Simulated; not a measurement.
# KZnAs4: one candidate of a structure search, part 2 of 3

The task: take a trial cell of KZnAs4 to zero force and stress.

DFT PBE, scalar-relativistic, plane waves, PAW. Earlier steps stand in the parts before.

## (3) Rough relaxation on the coarse mesh

Changes to input.yaml since step 2:

```diff
@@ -25 +25,6 @@
   eigenvalues: true
+relax:
+  adjacent_minimum: "off"
+  f_tol: 0.04
+  max_steps: 70
+  cell: { stress_tol: 0.4 }
```

The run is started by

```
> dft run input.yaml --threads 1 --pin off --max-ram 2560MiB --backend cpu --events-out ev --progress --plain --runs-dir out
```

Standard output:

```text
Warning: RAYON_NUM_THREADS=1 ignored (pool sized by the plan → 1); use --threads N
Engine: dft, x86_64-unknown-linux-gnu
Pseudopotentials: kind: paw
Pseudopotential: K, paw, valence charge 9, recommended cutoff 420 eV (normal), K.paw
Pseudopotential: Zn, paw, valence charge 12, recommended cutoff 420 eV (normal), Zn.paw
Pseudopotential: As, paw, valence charge 15, recommended cutoff 420 eV (normal), As.paw
Functional definition: PBE
  parameter kappa = 0.804
  parameter beta = 0.06672455060314922
  exchange = pbe_x(kappa = kappa, mu = beta*pi^2/3)
  correlation = pbe_c(beta = beta)
Crystal: 6 atoms, lattice volume = 216.091 Å³
Basis set: ecut = 420 eV, 4191 PW (Γ), exchange–correlation on 60×60×192 points (8 copies of the dense FFT grid, shifted against one another)
Bands: 49, of which v1, the nominal top of the filled ones, is band 41 counted from 1 (40 counted from 0)
Symmetry: 12 space group operations
Space group: P-3m1 (ITA 164), of the structure as read, at distance tolerance 6.0e-5 Å
k-points: 14 of 72
Non-local potential: K, projectors of the file, l = 0: 3, l = 1: 2, l = 2: 2
Non-local potential: Zn, projectors of the file, l = 0: 2, l = 1: 2, l = 2: 3, l = 3: 1
Non-local potential: As, projectors of the file, l = 0: 2, l = 1: 2, l = 2: 3, l = 3: 1
PAW form: soft (Blöchl's): semilocal exchange-correlation on the pseudo side does not see the compensation charge
PAW one-centre angular grid: K, 110 points (default); XC on 64 Gauss nodes
PAW one-centre angular grid: Zn, 590 points (default); XC on 64 Gauss nodes
PAW one-centre angular grid: As, 590 points (default); XC on 64 Gauss nodes
Initial density: superposition of atomic densities (neutral atoms: chi_scale 0, normalization atom), corrected by the library's trained network
Initial wavefunctions: pseudopotential atomic-orbital guess
Functional: x = pbe(κ = 0.804, μ = 0.2195149727645171), c = pbe(β = 0.06672455060314922)
SCF iter   1: F=—  HF=-24273.370876 eV  |F-HF|=—  |Δ(HF+E_count)|=         —  Δρ=6.55e-3  dr2=1.86e0  ethr=1.77e-3  ⟨swp⟩=8.4  Hψ=2668  notcnv=0
preconditioner: auto → LDOS  [metal: Δε(μ)=0.027 eV  Ē_g=8.535 eV  σ=0.100 eV  W_gap=0.15  n_scr=52 (ndim 8)  ℏωp=15.8 eV  f_vac=0.101  D(μ)=11.35/eV (n_scr^D=108)  β→1.0]
SCF iter   2: F=—  HF=-24273.336972 eV  |F-HF|=—  |Δ(HF+E_count)|=   3.39e-2  Δρ=1.60e-3  dr2=3.29e-2  ethr=1.77e-3  ⟨swp⟩=1.3  Hψ=802  notcnv=0  defer=5
SCF iter   3: F=—  HF=-24273.336944 eV  |F-HF|=—  |Δ(HF+E_count)|=   2.86e-5  Δρ=7.84e-4  dr2=3.05e-3  ethr=4.06e-5  ⟨swp⟩=1.0  Hψ=667  notcnv=0  defer=12
SCF iter   4: F=—  HF=-24273.336591 eV  |F-HF|=—  |Δ(HF+E_count)|=   3.53e-4  Δρ=4.44e-4  dr2=5.47e-4  ethr=3.76e-6  ⟨swp⟩=2.1  Hψ=884  notcnv=0  defer=12
SCF iter   5: F=—  HF=-24273.336586 eV  |F-HF|=—  |Δ(HF+E_count)|=   5.04e-6  Δρ=3.72e-4  dr2=2.47e-4  ethr=6.75e-7  ⟨swp⟩=2.0  Hψ=867  notcnv=0  defer=12
SCF iter   6: F=—  HF=-24273.336504 eV  |F-HF|=—  |Δ(HF+E_count)|=   8.15e-5  Δρ=8.19e-5  dr2=3.51e-5  ethr=3.05e-7  ⟨swp⟩=2.0  Hψ=797  notcnv=0  defer=12
SCF iter   7: F=—  HF=-24273.336393 eV  |F-HF|=—  |Δ(HF+E_count)|=   1.11e-4  Δρ=3.84e-5  dr2=1.15e-5  ethr=4.34e-8  ⟨swp⟩=2.1  Hψ=949  notcnv=0  defer=12
SCF iter   8: F=—  HF=-24273.336393 eV  |F-HF|=—  |Δ(HF+E_count)|=   2.25e-7  Δρ=2.13e-5  dr2=2.72e-6  ethr=1.42e-8  ⟨swp⟩=2.0  Hψ=1088  notcnv=0  defer=12
SCF iter   9: F=—  HF=-24273.336393 eV  |F-HF|=—  |Δ(HF+E_count)|=   6.62e-8  Δρ=5.95e-6  dr2=1.59e-7  ethr=3.36e-9  ⟨swp⟩=2.0  Hψ=921  notcnv=0  defer=12
SCF iter  10: F=-24273.336393 eV  HF=-24273.336393 eV  |F-HF|=5.16e-9  |Δ(HF+E_count)|=   2.93e-8  Δρ=1.45e-6  dr2=1.15e-8  ethr=1.23e-10  ⟨swp⟩=8.4  Hψ=2562  notcnv=0
SCF 1 converged in 10 iterations: F = -24273.336393 eV  dr2 = 1.15e-8
relax step   1: F+E_penalty+E_count = -24273.33639272 eV  Δ(F+E_penalty+E_count) = +0.000e0 eV  max|allowed force component| = 1.274e0 eV/Å  Δτ_max = 0.0000 Å  P = -3.752 GPa  Ω = 216.091 Å³  (10 SCF iters, dr2 threshold 1.00e-7 eV, accepted)
Crystal: 6 atoms, lattice volume = 203.642 Å³
Basis set: ecut = 420 eV, 3891 PW (Γ), exchange–correlation on 60×60×192 points (8 copies of the dense FFT grid, shifted against one another)
Initial density: handed on by an earlier stage of this run
Initial wavefunctions: those handed on with the density
SCF iter   1: F=—  HF=-24274.762915 eV  |F-HF|=—  |Δ(HF+E_count)|=         —  Δρ=1.59e-2  dr2=8.33e0  ethr=3.10e-3  ⟨swp⟩=7.9  Hψ=2349  notcnv=0
preconditioner: auto → LDOS  [metal: Δε(μ)=0.006 eV  Ē_g=8.746 eV  σ=0.100 eV  W_gap=0.03  n_scr=50 (ndim 8)  ℏωp=16.3 eV  f_vac=0.073  D(μ)=12.61/eV (n_scr^D=134)  β→1.0]
SCF iter   2: F=—  HF=-24274.541904 eV  |F-HF|=—  |Δ(HF+E_count)|=   2.21e-1  Δρ=4.70e-3  dr2=6.55e-2  ethr=3.10e-3  ⟨swp⟩=2.1  Hψ=870  notcnv=0  defer=25
SCF iter   3: F=—  HF=-24274.535645 eV  |F-HF|=—  |Δ(HF+E_count)|=   6.26e-3  Δρ=3.33e-3  dr2=3.77e-2  ethr=8.09e-5  ⟨swp⟩=3.1  Hψ=1314  notcnv=0  defer=30
SCF iter   4: F=—  HF=-24274.529205 eV  |F-HF|=—  |Δ(HF+E_count)|=   6.44e-3  Δρ=1.29e-3  dr2=3.99e-3  ethr=4.65e-5  ⟨swp⟩=2.0  Hψ=997  notcnv=0  defer=24
SCF iter   5: F=—  HF=-24274.528128 eV  |F-HF|=—  |Δ(HF+E_count)|=   1.08e-3  Δρ=3.45e-4  dr2=4.79e-4  ethr=4.92e-6  ⟨swp⟩=2.0  Hψ=822  notcnv=0  defer=24
SCF iter   6: F=—  HF=-24274.528068 eV  |F-HF|=—  |Δ(HF+E_count)|=   6.03e-5  Δρ=1.25e-4  dr2=6.33e-5  ethr=5.91e-7  ⟨swp⟩=2.0  Hψ=918  notcnv=0  defer=24
SCF iter   7: F=—  HF=-24274.528067 eV  |F-HF|=—  |Δ(HF+E_count)|=   1.26e-6  Δρ=4.88e-5  dr2=1.08e-5  ethr=7.82e-8  ⟨swp⟩=2.0  Hψ=922  notcnv=0  defer=24
SCF iter   8: F=—  HF=-24274.528066 eV  |F-HF|=—  |Δ(HF+E_count)|=   2.65e-7  Δρ=1.68e-5  dr2=1.04e-6  ethr=1.33e-8  ⟨swp⟩=2.0  Hψ=933  notcnv=0  defer=24
SCF iter   9: F=-24274.528066 eV  HF=-24274.528066 eV  |F-HF|=1.88e-7  |Δ(HF+E_count)|=   3.10e-8  Δρ=7.91e-6  dr2=2.71e-7  ethr=7.41e-10  ⟨swp⟩=10.7  Hψ=2909  notcnv=0
SCF 2 converged in 9 iterations: F = -24274.528066 eV  dr2 = 2.71e-7
relax step   2: F+E_penalty+E_count = -24274.52806615 eV  Δ(F+E_penalty+E_count) = -1.192e0 eV  max|allowed force component| = 1.454e0 eV/Å  Δτ_max = 0.1950 Å  P = -4.066 GPa  Ω = 203.642 Å³  energy of the carried Pulay correction = +1.200e-3 eV  (9 SCF iters, dr2 threshold 6.00e-7 eV, accepted)
Crystal: 6 atoms, lattice volume = 192.157 Å³
Basis set: ecut = 420 eV, 3679 PW (Γ), exchange–correlation on 60×60×192 points (8 copies of the dense FFT grid, shifted against one another)
SCF iter   1: F=—  HF=-24275.874861 eV  |F-HF|=—  |Δ(HF+E_count)|=         —  Δρ=1.39e-2  dr2=5.21e0  ethr=3.10e-3  ⟨swp⟩=9.8  Hψ=2508  notcnv=0
preconditioner: auto → LDOS  [metal: Δε(μ)=0.065 eV  Ē_g=8.978 eV  σ=0.100 eV  W_gap=0.36  n_scr=50 (ndim 8)  ℏωp=16.7 eV  f_vac=0.045  D(μ)=8.15/eV (n_scr^D=64)  β→1.0]
SCF iter   2: F=—  HF=-24275.664803 eV  |F-HF|=—  |Δ(HF+E_count)|=   2.10e-1  Δρ=6.87e-3  dr2=9.70e-2  ethr=3.10e-3  ⟨swp⟩=2.1  Hψ=884  notcnv=0  defer=30
SCF iter   3: F=—  HF=-24275.654701 eV  |F-HF|=—  |Δ(HF+E_count)|=   1.01e-2  Δρ=4.84e-3  dr2=8.22e-2  ethr=1.20e-4  ⟨swp⟩=2.2  Hψ=1002  notcnv=0  defer=31
SCF iter   4: F=—  HF=-24275.644659 eV  |F-HF|=—  |Δ(HF+E_count)|=   1.00e-2  Δρ=2.45e-3  dr2=6.82e-3  ethr=1.01e-4  ⟨swp⟩=2.0  Hψ=1040  notcnv=0  defer=32
SCF iter   5: F=—  HF=-24275.641727 eV  |F-HF|=—  |Δ(HF+E_count)|=   2.93e-3  Δρ=3.95e-4  dr2=5.50e-4  ethr=8.42e-6  ⟨swp⟩=2.0  Hψ=762  notcnv=0  defer=32
SCF iter   6: F=—  HF=-24275.641737 eV  |F-HF|=—  |Δ(HF+E_count)|=   1.01e-5  Δρ=1.23e-4  dr2=1.34e-4  ethr=6.79e-7  ⟨swp⟩=2.0  Hψ=716  notcnv=0  defer=32
SCF iter   7: F=—  HF=-24275.641739 eV  |F-HF|=—  |Δ(HF+E_count)|=   1.96e-6  Δρ=4.98e-5  dr2=1.29e-5  ethr=1.65e-7  ⟨swp⟩=2.0  Hψ=823  notcnv=0  defer=32
SCF iter   8: F=—  HF=-24275.641739 eV  |F-HF|=—  |Δ(HF+E_count)|=   1.90e-7  Δρ=2.29e-5  dr2=5.25e-6  ethr=1.60e-8  ⟨swp⟩=2.0  Hψ=908  notcnv=0  defer=32
SCF iter   9: F=—  HF=-24275.641739 eV  |F-HF|=—  |Δ(HF+E_count)|=   2.07e-7  Δρ=9.94e-6  dr2=7.33e-7  ethr=6.48e-9  ⟨swp⟩=1.0  Hψ=652  notcnv=0  defer=32
SCF iter  10: F=-24275.641739 eV  HF=-24275.641739 eV  |F-HF|=1.19e-7  |Δ(HF+E_count)|=   3.37e-8  Δρ=3.71e-6  dr2=9.16e-8  ethr=7.41e-10  ⟨swp⟩=10.9  Hψ=3130  notcnv=0
SCF 3 converged in 10 iterations: F = -24275.641739 eV  dr2 = 9.16e-8
relax step   3: F+E_penalty+E_count = -24275.64173897 eV  Δ(F+E_penalty+E_count) = -1.114e0 eV  max|allowed force component| = 1.590e0 eV/Å  Δτ_max = 0.1950 Å  P = -3.973 GPa  Ω = 192.157 Å³  energy of the carried Pulay correction = +2.372e-3 eV  (10 SCF iters, dr2 threshold 6.00e-7 eV, accepted)
[... from here on, the SCF cycles and remarks between the steps are left out ...]
relax step   4: F+E_penalty+E_count = -24276.54091657 eV  Δ(F+E_penalty+E_count) = -8.992e-1 eV  max|allowed force component| = 1.634e0 eV/Å  Δτ_max = 0.1950 Å  P = -3.831 GPa  Ω = 182.028 Å³  energy of the carried Pulay correction = +3.462e-3 eV  (8 SCF iters, dr2 threshold 6.00e-7 eV, accepted)
relax step   5: F+E_penalty+E_count = -24277.36794373 eV  Δ(F+E_penalty+E_count) = -8.270e-1 eV  max|allowed force component| = 1.569e0 eV/Å  Δτ_max = 0.1950 Å  P = -3.856 GPa  Ω = 172.479 Å³  energy of the carried Pulay correction = +4.542e-3 eV  (8 SCF iters, dr2 threshold 6.00e-7 eV, accepted)
relax step   6: F+E_penalty+E_count = -24278.16922668 eV  Δ(F+E_penalty+E_count) = -8.013e-1 eV  max|allowed force component| = 1.383e0 eV/Å  Δτ_max = 0.1930 Å  P = -3.767 GPa  Ω = 162.888 Å³  energy of the carried Pulay correction = +5.682e-3 eV  (8 SCF iters, dr2 threshold 6.00e-7 eV, accepted)
relax step   7: F+E_penalty+E_count = -24278.95266804 eV  Δ(F+E_penalty+E_count) = -7.834e-1 eV  max|allowed force component| = 1.268e0 eV/Å  Δτ_max = 0.1915 Å  P = -3.133 GPa  Ω = 152.869 Å³  energy of the carried Pulay correction = +6.936e-3 eV  (8 SCF iters, dr2 threshold 6.00e-7 eV, accepted)
relax step   8: F+E_penalty+E_count = -24279.95929464 eV  Δ(F+E_penalty+E_count) = -1.007e0 eV  max|allowed force component| = 1.904e0 eV/Å  Δτ_max = 0.1902 Å  P = -1.761 GPa  Ω = 143.818 Å³  energy of the carried Pulay correction = +8.128e-3 eV  (9 SCF iters, dr2 threshold 6.00e-7 eV, accepted)
relax step   9: F+E_penalty+E_count = -24280.96607253 eV  Δ(F+E_penalty+E_count) = -1.007e0 eV  max|allowed force component| = 1.218e0 eV/Å  Δτ_max = 0.1951 Å  P = +1.888 GPa  Ω = 136.560 Å³  energy of the carried Pulay correction = +9.129e-3 eV  (9 SCF iters, dr2 threshold 6.00e-7 eV, accepted)
relax step  10: F+E_penalty+E_count = -24281.23693238 eV  Δ(F+E_penalty+E_count) = -2.709e-1 eV  max|allowed force component| = 4.434e-1 eV/Å  Δτ_max = 0.1937 Å  P = +3.567 GPa  Ω = 138.960 Å³  energy of the carried Pulay correction = +8.793e-3 eV  (9 SCF iters, dr2 threshold 6.00e-7 eV, accepted)
relax step  11: F+E_penalty+E_count = -24281.50191294 eV  Δ(F+E_penalty+E_count) = -2.650e-1 eV  max|allowed force component| = 4.329e-1 eV/Å  Δτ_max = 0.1855 Å  P = -0.688 GPa  Ω = 153.679 Å³  energy of the carried Pulay correction = +6.832e-3 eV  (9 SCF iters, dr2 threshold 6.00e-7 eV, accepted)
relax step  12: F+E_penalty+E_count = -24281.52617159 eV  Δ(F+E_penalty+E_count) = -2.426e-2 eV  max|allowed force component| = 2.712e-1 eV/Å  Δτ_max = 0.1314 Å  P = -1.201 GPa  Ω = 159.725 Å³  energy of the carried Pulay correction = +6.070e-3 eV  (7 SCF iters, dr2 threshold 6.00e-7 eV, accepted)
relax step  13: F+E_penalty+E_count = -24281.56355127 eV  Δ(F+E_penalty+E_count) = -3.738e-2 eV  max|allowed force component| = 5.959e-2 eV/Å  Δτ_max = 0.0751 Å  P = -0.426 GPa  Ω = 155.049 Å³  energy of the carried Pulay correction = +6.657e-3 eV  (7 SCF iters, dr2 threshold 6.00e-7 eV, accepted)
relax step  14: F+E_penalty+E_count = -24281.56839714 eV  Δ(F+E_penalty+E_count) = -4.846e-3 eV  max|allowed force component| = 2.413e-2 eV/Å  Δτ_max = 0.0254 Å  P = -0.308 GPa  Ω = 154.569 Å³  energy of the carried Pulay correction = +6.718e-3 eV  (6 SCF iters, dr2 threshold 6.00e-7 eV, accepted)
relax step  15: F+E_penalty+E_count = -24281.58154783 eV  Δ(F+E_penalty+E_count) = -1.315e-2 eV  max|allowed force component| = 3.640e-2 eV/Å  Δτ_max = 0.0461 Å  P = -0.113 GPa  Ω = 153.067 Å³  energy of the carried Pulay correction = +6.910e-3 eV  (7 SCF iters, dr2 threshold 6.00e-7 eV, accepted)
relax step  16: F+E_penalty+E_count = -24281.58523968 eV  Δ(F+E_penalty+E_count) = -3.692e-3 eV  max|allowed force component| = 2.480e-2 eV/Å  Δτ_max = 0.0119 Å  P = -0.012 GPa  Ω = 151.985 Å³  energy of the carried Pulay correction = +7.049e-3 eV  (6 SCF iters, dr2 threshold 4.26e-7 eV, accepted)
Basis set: ecut = 420 eV, 2975 PW (Γ), exchange–correlation on 60×60×144 points (8 copies of the dense FFT grid, shifted against one another)
Initial wavefunctions: pseudopotential atomic-orbital guess (no wavefunctions were taken with the density)
iter 1 solved again at ethr=6.11e-8 eV; its pass at ethr=3.10e-3 eV (dr2=4.95e-5 eV) is discarded
SCF iter   1: F=—  HF=-24281.581452 eV  |F-HF|=—  |Δ(HF+E_count)|=         —  Δρ=1.51e-4  dr2=9.68e-6  ethr=6.11e-8  ⟨swp⟩=3.1  Hψ=4402  notcnv=0
preconditioner: auto → LDOS  [insulator: Δε(μ)=0.259 eV  Ē_g=10.171 eV  σ=0.100 eV  W_gap=0.66  n_scr=38 (ndim 8)  ℏωp=18.8 eV  f_vac=0.067  D(μ)=0.87/eV (n_scr^D=2)  ε∞_Penn≈4.4  β→1.0]
SCF iter   2: F=—  HF=-24281.581486 eV  |F-HF|=—  |Δ(HF+E_count)|=   3.45e-5  Δρ=2.34e-4  dr2=4.80e-5  ethr=1.20e-8  ⟨swp⟩=3.0  Hψ=1300  notcnv=0
SCF iter   3: F=—  HF=-24281.581465 eV  |F-HF|=—  |Δ(HF+E_count)|=   2.15e-5  Δρ=1.84e-4  dr2=4.10e-5  ethr=1.20e-8  ⟨swp⟩=3.0  Hψ=1322  notcnv=0
SCF iter   4: F=—  HF=-24281.581453 eV  |F-HF|=—  |Δ(HF+E_count)|=   1.12e-5  Δρ=6.80e-5  dr2=4.31e-6  ethr=1.20e-8  ⟨swp⟩=2.0  Hψ=865  notcnv=0
SCF iter   5: F=—  HF=-24281.581447 eV  |F-HF|=—  |Δ(HF+E_count)|=   5.90e-6  Δρ=1.35e-5  dr2=2.31e-7  ethr=5.32e-9  ⟨swp⟩=2.3  Hψ=985  notcnv=0
SCF iter   6: F=—  HF=-24281.581447 eV  |F-HF|=—  |Δ(HF+E_count)|=   1.14e-7  Δρ=2.29e-6  dr2=5.61e-9  ethr=2.85e-10  ⟨swp⟩=2.9  Hψ=1262  notcnv=0
SCF iter   7: F=-24281.581447 eV  HF=-24281.581447 eV  |F-HF|=2.18e-11  |Δ(HF+E_count)|=  2.18e-10  Δρ=2.68e-7  dr2=1.40e-10  ethr=4.74e-12  ⟨swp⟩=4.4  Hψ=2173  notcnv=0
SCF 17 converged in 7 iterations: F = -24281.581447 eV  dr2 = 1.40e-10
relax step  17: F+E_penalty+E_count = -24281.58144732 eV  Δ(F+E_penalty+E_count) = +3.792e-3 eV  max|allowed force component| = 2.484e-2 eV/Å  Δτ_max = 0.0000 Å  P = -0.025 GPa  Ω = 151.985 Å³  stress off target by 5.82e-2 GPa  SCF on the basis re-selected at this cell (its energy is not comparable with the rows above)  (7 SCF iters)
basis re-selected at this cell: Δ(F+E_penalty+E_count) = +3.792e-3 eV, ΔP = -0.012 GPa vs the last step (what re-selecting the basis moved, of the pressure what is left beyond the Pulay correction that the steps carried, after the strain that the cell walked since its last selection, with what the two solves' SCF thresholds leave and, on support functions, any second-order correction that the steps lacked; it is no measure of the basis error at this ecutwfc). The dense FFT grid was sized anew with the basis: this SCF ran on 30×30×72 points, the steps before it on 30×30×96, so part of this shift can come from that change (see relax.cell in the input reference). This SCF's stress stands 5.82e-2 GPa from its target on what of the cell is left free (relax.cell.stress_tol is 4.00e-1 GPa) and its largest allowed force component is 2.48e-2 eV/Å (relax.f_tol is 4.00e-2 eV/Å): within both
SCF converged after 7 iterations
Free energy (F): -24281.581447 eV
Harris-Foulkes:  -24281.581447 eV  (|F-HF|=2.18e-11)
Internal energy: -24281.577104 eV  (E = F + TS)
E sigma→0 (E₀):  -24281.579276 eV
Entropy (-TS):   -0.004343 eV (-0.724 meV/atom)
Fermi energy:    8.284026 eV
--- Per-component energies (eV) ---
  E_band       = -1142.626920
  E_kinetic    = 792.364870
  E_local      = -11714.087503  (includes V_loc(G=0)·N_el)
  E_nonlocal   = -2057.606360
  E_hartree    = 5929.934888
  E_xc         = -587.589462
  E_vxc        = -531.265750  (∫ρ·V_xc dr)
  E_paw        = -9946.791652  (= ΣΔE_a)
  E_vpaw       = 508.098242  (= ΣTr[D̂ρ^β])
  E_aug_tail   = -0.000317  (compensation charges beyond the density's cutoff)
  E_ewald      = -6697.801568
  E_smearing   = -0.004343  (= −TS)
  E_closure    = -0.000000  (closes the sum)
  Σ components = -24281.581447   (vs F -24281.581447, Δ=0.00e0)
--- Forces (eV/Å), atoms counted from 1 ---
  atom   1  K     -0.00000000    -0.00000000     0.00000000
  atom   2  Zn     0.00000000     0.00000000     0.00000000
  atom   3  As     0.00000000     0.00000000    -0.02484028
  atom   4  As     0.00000000     0.00000000     0.00188656
  atom   5  As    -0.00000000    -0.00000000    -0.00188656
  atom   6  As    -0.00000000    -0.00000000     0.02484028
  max |Σ_I F_I| component: 2.31e-17 eV/Å
--- Stress (GPa, compression-positive) ---
       -0.007770       0.000000      -0.000000
        0.000000      -0.007770      -0.000000
       -0.000000      -0.000000      -0.058235
  P = ⅓ Tr σ = -0.0246 GPa (-0.246 kbar)
--- Band table (eV; the first three rows and the last of 14) ---
  k-point 0: bands = ["-28.1625", "-28.1625", "-28.1625", "-28.1625", "-28.1103", "-28.1103", "-28.1100", "-28.1100", "-28.0844", "-28.0842", "-27.8868", "-27.8868", "-27.8868", "-27.8868", "-27.8098", "-27.8098", "-27.8098", "-27.8098", "-27.7847", "-27.7847", "-23.3740", "-6.9311", "-6.7958", "-6.7958", "-5.7072", "-5.4081", "-0.7166", "0.2579", "1.0870", "1.0870", "1.1651", "1.1916", "1.1916", "4.6832", "5.7668", "5.7668", "5.8006", "5.8006", "6.1924", "6.8890", "7.9388", "8.9274", "8.9274", "9.2784", "9.2784", "10.5196", "10.9669", "12.6014", "13.1672"]
  k-point 1: bands = ["-28.1625", "-28.1625", "-28.1625", "-28.1625", "-28.1103", "-28.1103", "-28.1100", "-28.1100", "-28.0844", "-28.0842", "-27.8868", "-27.8868", "-27.8868", "-27.8868", "-27.8098", "-27.8098", "-27.8098", "-27.8098", "-27.7847", "-27.7847", "-23.3740", "-6.9352", "-6.7958", "-6.7958", "-5.6280", "-5.4902", "-0.6119", "0.1275", "1.0870", "1.0870", "1.1692", "1.1916", "1.1916", "4.7600", "5.7818", "5.7818", "5.7856", "5.7856", "6.1024", "7.1737", "7.6763", "8.8612", "8.8612", "9.3731", "9.3731", "10.4635", "10.9245", "12.4291", "13.0655"]
  k-point 2: bands = ["-28.1625", "-28.1624", "-28.1618", "-28.1618", "-28.1097", "-28.1093", "-28.1093", "-28.1090", "-28.0845", "-28.0843", "-27.8880", "-27.8880", "-27.8866", "-27.8866", "-27.8107", "-27.8107", "-27.8102", "-27.8102", "-27.7842", "-27.7842", "-23.3691", "-6.9024", "-6.8604", "-6.8090", "-5.4262", "-5.1623", "-0.7554", "-0.1876", "1.0949", "1.1617", "1.1798", "1.1915", "1.1946", "3.4382", "4.4509", "5.2247", "5.4238", "5.6317", "7.1125", "7.3846", "7.7662", "9.0307", "9.2902", "9.3915", "9.9527", "10.6516", "11.6156", "12.4722", "12.9017"]
  k-point 13: bands = ["-28.1641", "-28.1640", "-28.1575", "-28.1575", "-28.1071", "-28.1066", "-28.1058", "-28.1058", "-28.0851", "-28.0851", "-27.8928", "-27.8928", "-27.8852", "-27.8852", "-27.8131", "-27.8131", "-27.8121", "-27.8121", "-27.7826", "-27.7826", "-23.3518", "-6.9629", "-6.9629", "-6.8194", "-3.1321", "-3.1321", "-2.8708", "-2.8708", "1.1483", "1.1667", "1.1667", "1.1918", "1.1918", "2.2136", "2.7838", "4.3654", "4.3654", "5.4262", "5.4262", "6.3658", "8.8862", "9.5648", "9.5648", "10.6920", "10.6920", "12.1201", "12.1595", "12.1595", "13.0166"]
--- Relaxed structure (16 steps of the walk, 16 accepted, 1 SCFs on fresh bases) ---
  F+E_penalty+E_count = -24281.58144732 eV   max|allowed force component| = 2.484e-2 eV/Å   (the final SCF, on the basis selected at the relaxed cell)
  cell:  # Å, volume = 151.9850 Å³
    - [4.044737424366832, 2.733050466969576e-9, -2.593730761231769e-33]
    - [-2.022368714550307, 3.502845359772791, 5.532060631388654e-33]
    - [-8.299938455716038e-33, 1.564922316760557e-32, 10.727278471694255]
  atoms:
    - { symbol: K, position: [-1.2044098267554188e-34, -1.798408690203785e-35, -2.1148373619044048e-20] }
    - { symbol: Zn, position: [-2.506980743655454e-34, -4.588201489438158e-34, 0.4999999999999999] }
    - { symbol: As, position: [0.3333333333333332, 0.6666666666666665, 0.23804615485191943] }
    - { symbol: As, position: [0.3333333333333332, 0.6666666666666665, 0.6565142946113637] }
    - { symbol: As, position: [0.6666666666666666, 0.3333333333333333, 0.34348570538863576] }
    - { symbol: As, position: [0.6666666666666666, 0.3333333333333333, 0.7619538451480802] }
```

Run time: 5.9 min. Hardware: 1 thread of AMD EPYC (Zen 3), shared host; peak memory 0.55 GiB.

Relaxation path:

```csv
step,E - E(step 1) (eV/cell),largest force component (eV/Å),pressure (GPa),volume (Å³)
1,0.0000,1.2740,-3.75,216.09
2,-1.1917,1.4540,-4.07,203.64
3,-2.3053,1.5899,-3.97,192.16
4,-3.2045,1.6338,-3.83,182.03
5,-4.0316,1.5689,-3.86,172.48
6,-4.8328,1.3825,-3.77,162.89
7,-5.6163,1.2681,-3.13,152.87
8,-6.6229,1.9045,-1.76,143.82
9,-7.6297,1.2179,1.89,136.56
10,-7.9005,0.4434,3.57,138.96
11,-8.1655,0.4329,-0.69,153.68
12,-8.1898,0.2712,-1.20,159.73
13,-8.2272,0.0596,-0.43,155.05
14,-8.2320,0.0241,-0.31,154.57
15,-8.2452,0.0364,-0.11,153.07
16,-8.2488,0.0248,-0.01,151.99
17,-8.2451,0.0248,-0.02,151.99
```

Step 1 is the start. Step 17 repeats the geometry before it on a plane-wave basis chosen anew for that cell, so its energy need not be comparable with the rows above.

|  | before | after | change |
| --- | --- | --- | --- |
| a (Å) | 4.272 | 4.045 | -5.3 % |
| b (Å) | 4.272 | 4.045 | -5.3 % |
| c (Å) | 13.671 | 10.727 | -21.5 % |
| volume (Å³/atom) | 36.02 | 25.33 | -29.7 % |
| shortest distance (Å) | 2.962 | 2.595 | -12.4 % |
| space group (0.01 Å) | P-3m1 | P-3m1 | same |

The run keeps the 12 symmetry operations of the start, so it could not have lowered the symmetry.

(Part 2 of 3 ends here.)
